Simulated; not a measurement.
# CoGe4Ru3: what a guessed cell relaxes into

The task: take a trial cell of CoGe4Ru3 to zero force and stress.

Computed with an electronic-structure code (DFT PBE, scalar-relativistic, plane waves, PAW, unless a step's input says otherwise).

### 1 The starting structure

Symmetry: R3, No. 146, trigonal system. The conventional cell has a = 6.822 Å, b = 6.822 Å, c = 8.463 Å, α = 90.00°, β = 90.00°, γ = 120.00°. Ge (site symmetry 3) has 1 Co at 2.43 Å and 6 Ru at 2.53 to 2.74 Å in its first shell of neighbours. Ge (site symmetry 1) is surrounded by 2 Co at 2.43 to 2.84 Å and 5 Ru at 2.46 to 2.79 Å. Ru (site symmetry 1) has 7 Ge at 2.46 to 2.79 Å in its first shell of neighbours.

As a file:

```
Ge Co Ru
1.0
     3.41104    1.96936    2.82084
    -3.41104    1.96936    2.82084
     0.00000   -3.93873    2.82084
Ge Co Ru
4 1 3
Direct
  0.33949 0.33949 0.33949
  0.16993 0.65892 0.83815
  0.83815 0.16993 0.65892
  0.65892 0.83815 0.16993
  0.62662 0.62662 0.62662
  0.86409 0.37389 0.12891
  0.12891 0.86409 0.37389
  0.37389 0.12891 0.86409
```

The start is the relaxed end of an invented cell (made as: elements ordered on the sites of the CoGe type, Ru/Co on Co (R3, No. 146)), taken up again for a closer look.

### 2 Probe: one point on a coarse mesh

input.yaml reads:

```yaml
crystal:
  lattice:
    - [3.4110396, 1.9693646, 2.8208378]
    - [-3.4110396, 1.9693646, 2.8208378]
    - [0.0, -3.9387293, 2.8208378]
  atoms:
    - { symbol: Ge, position: [0.339495, 0.339495, 0.339495] }
    - { symbol: Ge, position: [0.169927, 0.658924, 0.838148] }
    - { symbol: Ge, position: [0.838148, 0.169927, 0.658924] }
    - { symbol: Ge, position: [0.658924, 0.838148, 0.169927] }
    - { symbol: Co, position: [0.626617, 0.626617, 0.626617], spin: 0.81 }
    - { symbol: Ru, position: [0.864088, 0.373892, 0.12891], spin: 0.14 }
    - { symbol: Ru, position: [0.12891, 0.864088, 0.373892], spin: 0.14 }
    - { symbol: Ru, position: [0.373892, 0.12891, 0.864088], spin: 0.14 }
basis:
  ecutwfc: 420
kpoints:
  mp_grid: { grid: [6, 6, 6] }
hamiltonian:
  xc: pbe
scf:
  occupations: { method: gaussian, width: 0.1 }
  lower_state_search: "off"
output:
  forces: true
  stress: true
  eigenvalues: true
  populations: true
magnetization:
  spin_polarized: true
```

Run with:

```bash
$ dft run input.yaml --threads 4 --pin off --max-ram 8192MiB --backend cpu --events-out ev --progress --plain --runs-dir out
```

The program printed, shortened:

```text
[...]
SCF converged after 21 iterations
Magnetization: 1.0493 μB (61.0247 up, 59.9753 down)
Absolute magnetization: 1.3000 μB (∫|ρ↑−ρ↓|, with the PAW one-centre terms)
Spin contamination: 0.0843 ħ² per cell (⟨S²⟩ above its minimum at these occupations)
[...]
Free energy (F): -39943.935368 eV
[...]
E sigma→0 (E₀):  -39943.925132 eV
Entropy (-TS):   -0.020473 eV (-2.559 meV/atom)
Fermi energy:    17.751416 eV
[...]
--- Forces (eV/Å), atoms counted from 1 ---
  atom   1  Ge    -0.00000000     0.00000000    -0.00006106
  atom   2  Ge     0.00043336    -0.00148360    -0.00162201
  atom   3  Ge     0.00106816     0.00111710    -0.00162201
[...]
  atom   7  Ru    -0.00142078     0.00485534     0.00050135
  atom   8  Ru    -0.00349446    -0.00365810     0.00050135
[...]
--- Stress (GPa, compression-positive) ---
       -0.011398       0.000000       0.000000
       -0.000000      -0.011398      -0.000000
       -0.000000      -0.000000       0.006047
  P = ⅓ Tr σ = -0.0056 GPa (-0.056 kbar)
--- Band table (eV; the first three rows and the last of 80) ---
[...]
--- Löwdin populations: 8 sites ---
  site symbol       q [e]    m [muB]
     0     Ge     14.0501    -0.0120
     1     Ge     14.0480    -0.0249
     2     Ge     14.0480    -0.0249
     3     Ge     14.0480    -0.0249
     4     Co     16.4679     0.7316
     5     Ru     15.9430     0.1420
     6     Ru     15.9430     0.1420
     7     Ru     15.9430     0.1420
  spilling = 0.004205 (of n_electrons = 121.000000)
```

Run time: 24 s. Hardware: 4 threads of Intel Xeon 6975P-C (Granite Rapids), shared host; peak memory 0.86 GiB.

Per atom:

| atom | moment in the atom's sphere (μB) | Löwdin electrons |
| --- | --- | --- |
| Ge1 | -0.01 | 14.05 |
| Ge2 | -0.01 | 14.05 |
| Ge3 | -0.01 | 14.05 |
| Ge4 | -0.01 | 14.05 |
| Co5 | 0.74 | 16.47 |
| Ru6 | 0.13 | 15.94 |
| Ru7 | 0.13 | 15.94 |
| Ru8 | 0.13 | 15.94 |

The Löwdin counts miss 0.51 of the 121 electrons, which the atomic orbitals do not span, so they are no charges.

The probe gives pressure 0.0 GPa, largest force 0.01 eV/Å, gap on this mesh none (metal). The relaxation goes to the converged mesh at once.

[end of part 1 of 3]
